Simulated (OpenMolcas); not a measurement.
# Rh³⁺ among point charges: CASSCF and CASPT2 levels and susceptibility, part 2 of 2

How does a field of 6 point charges split the states of Rh³⁺, and what χT follows?

OpenMolcas 26.06; ANO-RCC-VDZP, DKH2, active space 6 electrons in 5 orbitals (4d), orbitals: per spin and parity. Surroundings: 6 point charges of -1.7 e arranged as a trigonal prism (D3h), 1.96 Å from the ion, with a polar angle of 56.5° against the regular 49.1°.

### Step 7. CASPT2: IPEA 0.25, imaginary shift 0.1 (closed shells correlated: 4s 4p)

a.inp

```
>>> COPY JOB001 $Project.JobIph
&CASPT2
Multistate=5 1 2 3 4 5
NoMult
Frozen=14
IPEA=0.25
Imaginary=0.1
MaxIter=60
WThr=0.0 0.3 0.05
PrWF=0.5
NoMix
>>> COPY JOB002 $Project.JobIph
&CASPT2
Multistate=45 1 2 3 4 5 6 7 8 9 10 11 12 13 14 15 16 17 18 19 20 21 22
23 24 25 26 27 28 29 30 31 32 33 34 35 36 37 38 39 40 41 42 43 44 45
NoMult
Frozen=14
IPEA=0.25
Imaginary=0.1
MaxIter=60
WThr=0.0 0.3 0.05
PrWF=0.5
NoMix
>>> COPY JOB003 $Project.JobIph
&CASPT2
Multistate=50 1 2 3 4 5 6 7 8 9 10 11 12 13 14 15 16 17 18 19 20 21 22
23 24 25 26 27 28 29 30 31 32 33 34 35 36 37 38 39 40 41 42 43 44 45 46
47 48 49 50
NoMult
Frozen=14
IPEA=0.25
Imaginary=0.1
MaxIter=60
WThr=0.0 0.3 0.05
PrWF=0.5
NoMix
```

The run is started by

```console
$ OMP_NUM_THREADS=1 MOLCAS_MEM=1689 MOLCAS_PROJECT=a pymolcas a.inp > a.log
```

The log of the run:

```text
Orbital specifications:
      -----------------------

      Symmetry species                           1
                                                 a
      Frozen orbitals                           14
      Inactive orbitals                          4
      Active orbitals                            5
      Secondary orbitals                        20
      Deleted orbitals                           0
      Number of basis functions                 43
Type of calculation                        SS-CASPT2
      Fock operator                              state-specific
      IPEA shift                                 0.25
      Real shift                                 0.00
      Imaginary shift                            0.10
      The input orbitals will be transformed to quasi-canonical
Reference energy:       -4786.8287845646
      E2 (Non-variational):      -0.2810686472
      Shift correction:          -0.0001478188
      E2 (Variational):          -0.2812164660
      Total energy:           -4787.1100010306
      Residual norm:              0.0000009313
      Reference weight:           0.94353
      Contributions to the CASPT2 correlation energy
      Active & Virtual Only:         -0.0905338514
      One Inactive Excited:          -0.1302902868
      Two Inactive Excited:          -0.0602445090
Reference energy:       -4786.8096986150
      E2 (Non-variational):      -0.2813303773
      Shift correction:          -0.0001685372
      E2 (Variational):          -0.2814989144
      Total energy:           -4787.0911975294
      Residual norm:              0.0000004723
      Reference weight:           0.94321
      Contributions to the CASPT2 correlation energy
      Active & Virtual Only:         -0.0903714642
      One Inactive Excited:          -0.1305556381
      Two Inactive Excited:          -0.0604032750
::    CASPT2 Root  1     Total energy:  -4787.11000103
::    CASPT2 Root  2     Total energy:  -4787.09119753
::    CASPT2 Root  3     Total energy:  -4787.09053803
::    CASPT2 Root  4     Total energy:  -4787.07803456
::    CASPT2 Root  5     Total energy:  -4787.07803354
Orbital specifications:
      -----------------------

      Symmetry species                           1
                                                 a
      Frozen orbitals                           14
      Inactive orbitals                          4
      Active orbitals                            5
      Secondary orbitals                        20
      Deleted orbitals                           0
      Number of basis functions                 43
Type of calculation                        SS-CASPT2
      Fock operator                              state-specific
      IPEA shift                                 0.25
      Real shift                                 0.00
      Imaginary shift                            0.10
      The input orbitals will be transformed to quasi-canonical
Reference energy:       -4786.7444111644
      E2 (Non-variational):      -0.2858590538
      Shift correction:          -0.0001468493
      E2 (Variational):          -0.2860059031
      Total energy:           -4787.0304170675
      Residual norm:              0.0000001838
      Reference weight:           0.94280
      Contributions to the CASPT2 correlation energy
      Active & Virtual Only:         -0.0894590914
      One Inactive Excited:          -0.1378050965
      Two Inactive Excited:          -0.0585948659
Reference energy:       -4786.7439735271
      E2 (Non-variational):      -0.2859886096
      Shift correction:          -0.0001487965
      E2 (Variational):          -0.2861374061
      Total energy:           -4787.0301109332
      Residual norm:              0.0000001819
      Reference weight:           0.94264
      Contributions to the CASPT2 correlation energy
      Active & Virtual Only:         -0.0896271834
      One Inactive Excited:          -0.1377873787
      Two Inactive Excited:          -0.0585740475
::    CASPT2 Root  1     Total energy:  -4787.03041707
::    CASPT2 Root  2     Total energy:  -4787.03011093
::    CASPT2 Root  3     Total energy:  -4787.02455676
::    CASPT2 Root  4     Total energy:  -4787.02446727
::    CASPT2 Root  5     Total energy:  -4787.02600406
::    CASPT2 Root  6     Total energy:  -4787.02600574
::    CASPT2 Root  7     Total energy:  -4787.01739876
::    CASPT2 Root  8     Total energy:  -4787.01738939
::    CASPT2 Root  9     Total energy:  -4787.02131142
::    CASPT2 Root 10     Total energy:  -4787.01094204
::    CASPT2 Root 11     Total energy:  -4787.00528804
::    CASPT2 Root 12     Total energy:  -4787.00446112
::    CASPT2 Root 13     Total energy:  -4787.00458586
::    CASPT2 Root 14     Total energy:  -4786.99899968
::    CASPT2 Root 15     Total energy:  -4786.99899482
::    CASPT2 Root 16     Total energy:  -4786.99879862
::    CASPT2 Root 17     Total energy:  -4786.99880586
::    CASPT2 Root 18     Total energy:  -4786.99564836
::    CASPT2 Root 19     Total energy:  -4786.99567381
::    CASPT2 Root 20     Total energy:  -4786.99439267
::    CASPT2 Root 21     Total energy:  -4786.99440050
::    CASPT2 Root 22     Total energy:  -4786.99251048
::    CASPT2 Root 23     Total energy:  -4786.99251780
::    CASPT2 Root 24     Total energy:  -4786.98641400
::    CASPT2 Root 25     Total energy:  -4786.98646387
::    CASPT2 Root 26     Total energy:  -4786.98764813
::    CASPT2 Root 27     Total energy:  -4786.98764990
::    CASPT2 Root 28     Total energy:  -4786.97510496
::    CASPT2 Root 29     Total energy:  -4786.97524346
::    CASPT2 Root 30     Total energy:  -4786.96916060
Orbital specifications:
      -----------------------

      Symmetry species                           1
                                                 a
      Frozen orbitals                           14
      Inactive orbitals                          4
      Active orbitals                            5
      Secondary orbitals                        20
      Deleted orbitals                           0
      Number of basis functions                 43
Type of calculation                        SS-CASPT2
      Fock operator                              state-specific
      IPEA shift                                 0.25
      Real shift                                 0.00
      Imaginary shift                            0.10
      The input orbitals will be transformed to quasi-canonical
Reference energy:       -4786.7021407197
      E2 (Non-variational):      -0.2877256007
      Shift correction:          -0.0001621311
      E2 (Variational):          -0.2878877319
      Total energy:           -4786.9900284515
      Residual norm:              0.0000001905
      Reference weight:           0.94192
      Contributions to the CASPT2 correlation energy
      Active & Virtual Only:         -0.0890230783
      One Inactive Excited:          -0.1412584544
      Two Inactive Excited:          -0.0574440680
Reference energy:       -4786.6987440887
      E2 (Non-variational):      -0.2893681718
      Shift correction:          -0.0001604232
      E2 (Variational):          -0.2895285950
      Total energy:           -4786.9882726837
      Residual norm:              0.0000002917
      Reference weight:           0.94098
      Contributions to the CASPT2 correlation energy
      Active & Virtual Only:         -0.0874603994
      One Inactive Excited:          -0.1472817737
      Two Inactive Excited:          -0.0546259986
::    CASPT2 Root  1     Total energy:  -4786.99002845
::    CASPT2 Root  2     Total energy:  -4786.98827268
::    CASPT2 Root  3     Total energy:  -4786.98790135
::    CASPT2 Root  4     Total energy:  -4786.98886417
::    CASPT2 Root  5     Total energy:  -4786.98871056
::    CASPT2 Root  6     Total energy:  -4786.98541381
::    CASPT2 Root  7     Total energy:  -4786.98543117
::    CASPT2 Root  8     Total energy:  -4786.97515970
::    CASPT2 Root  9     Total energy:  -4786.97525600
::    CASPT2 Root 10     Total energy:  -4786.97344228
::    CASPT2 Root 11     Total energy:  -4786.97337003
::    CASPT2 Root 12     Total energy:  -4786.97377495
::    CASPT2 Root 13     Total energy:  -4786.97395663
::    CASPT2 Root 14     Total energy:  -4786.96971590
::    CASPT2 Root 15     Total energy:  -4786.95849259
::    CASPT2 Root 16     Total energy:  -4786.95849158
::    CASPT2 Root 17     Total energy:  -4786.95372791
::    CASPT2 Root 18     Total energy:  -4786.95345885
::    CASPT2 Root 19     Total energy:  -4786.95552710
::    CASPT2 Root 20     Total energy:  -4786.95553104
::    CASPT2 Root 21     Total energy:  -4786.95617566
::    CASPT2 Root 22     Total energy:  -4786.94969834
::    CASPT2 Root 23     Total energy:  -4786.94992725
::    CASPT2 Root 24     Total energy:  -4786.93100122
::    CASPT2 Root 25     Total energy:  -4786.93094663
::    CASPT2 Root 26     Total energy:  -4786.92721846
::    CASPT2 Root 27     Total energy:  -4786.93453639
::    CASPT2 Root 28     Total energy:  -4786.93453511
::    CASPT2 Root 29     Total energy:  -4786.92299602
::    CASPT2 Root 30     Total energy:  -4786.92271590
```

This run took 10 s in all on 1 thread, shared host.

SS-CASPT2: lowest energy less the reference's lowest, -0.2812 hartree; reference weights 0.931 to 0.944.

Spin-free states, with their symmetry labels:

```tsv
state	degeneracy	E (cm-1)	free-ion L (%)
5A1	1	0	D (100)
5E	2	4199	D (100)
5E	2	7016	D (100)
3A2	1	17467	H (78)
3A1	1	17534	H (78)
3E	2	18435	P (36)
3E	2	18763	H (89)
3A2	1	19465	P (56)
3E	2	20325	H (74)
3A2	1	21741	H (74)
3A1	1	22982	G (93)
3E	2	23150	F (71)
3E	2	24363	H (100)
3E	2	24405	H (58)
3E	2	25095	G (89)
3E	2	25372	F (79)
3A2	1	25785	F (53)
3A1	1	25786	F (50)
1A1	1	26331	I (80)
1A1	1	26586	G (77)
1A2	1	26620	G (77)
1A2	1	26716	I (100)
1A1	1	26798	I (100)
3E	2	26853	G (50)
```

With spin-orbit coupling:

| E (cm-1) | Degeneracy | Label | 2S+1 | g |
| --- | --- | --- | --- | --- |
| 0 | 1 | A1 | 5 |  |
| 78 | 2 | E | 5 | 0.00 0.00 3.96 |
| 300 | 2 | E | 5 | 0.00 0.00 7.93 |
| 3090 | 2 | E | 5 | 0.00 0.00 11.92 |
| 3650 | 1 | A1 | 5 |  |
| 3650 | 1 | A2 | 5 |  |
| 4310 | 2 | E | 5 | 0.00 0.00 4.17 |
| 4980 | 2 | E | 5 | 0.00 0.00 0.19 |
| 5650 | 1 | A1 | 5 |  |
| 5670 | 1 | A2 | 5 |  |
| 6830 | 1 | A1 | 5 |  |
| 6830 | 1 | A2 | 5 |  |
| 7320 | 2 | E | 5 | 0.00 0.00 5.82 |
| 7740 | 2 | E | 5 | 0.00 0.00 1.91 |
| 7990 | 1 | A2 | 5 |  |
| 8100 | 1 | A1 | 5 |  |
| 8180 | 2 | E | 5 | 0.00 0.00 5.88 |
| 17020 | 2 | E | 3 | 0.00 0.00 5.83 |
| 17190 | 1 | A1 | 3 |  |
| 17250 | 1 | A2 | 3 |  |
| 17450 | 2 | E | 3 | 0.00 0.00 9.86 |
| 18120 | 2 | E | 3 | 0.00 0.00 2.63 |
| 18270 | 2 | E | 3 | 0.00 0.00 2.06 |
| 18300 | 1 | A1 | 3 |  |

Powder χT (cm³ K/mol): 0.14 at 2 K, 0.35 at 5 K, 0.70 at 10 K, 1.38 at 20 K, 2.72 at 50 K, 3.33 at 100 K, 3.51 at 150 K, 3.59 at 200 K, 3.63 at 250 K, 3.66 at 300 K.

### Step 8. The methods side by side

A. CASSCF
B. SS-CASPT2, IPEA 0.25, imaginary shift 0.1 (closed shells correlated: 4s 4p)

```tsv
method	ground state	first state of that spin (cm-1)	first gap with spin-orbit (cm-1)	χT at 300 K
A	5A1	5E 4189	72.8	3.72
B	5A1	5E 4199	77.6	3.66
```

### Step 9. Outcome

The summary covers parts 1 to 2.

| quantity | value |
| --- | --- |
| method | SS-CASPT2, IPEA 0.25, imaginary shift 0.1 (closed shells correlated: 4s 4p) |
| spin-free ground state | 5A1, 1-fold in its orbital part |
| first state of the same spin within the active space | 5E at 4200 cm⁻¹ |
| lowest level | 1-fold A1 |
| next level | 77.6 cm⁻¹ |
| χT at 300 K | 3.66 cm³ K/mol |
| effective moment at 300 K | 5.41 μB |

Cost by method:

```tsv
method	time of its own steps	time with the reference
A. CASSCF	27 s	27 s
B. SS-CASPT2, IPEA 0.25, imaginary shift 0.1, +4s 4p	10 s	37 s
```

Times are of one thread on a shared host.

In words: The spin-free ground state (5A1) comes to 100 % from free-ion D terms and keeps the highest spin of the shell. χT at 300 K is 3.66, against 3.01 cm³ K/mol for the spin alone, so orbital moment adds to it. An active space of the d shell alone favours high spin; real ions in strong fields can be low spin. CASPT2 does not keep the components of a term degenerate, and the means are used. The field of point charges can differ much from that of real complexes. With metal d orbitals alone active, the gaps between spin states are rough; where two lie within a few thousand cm-1, their order is open. Point charges carry no covalency, so the field is a model and not that of real ligands.
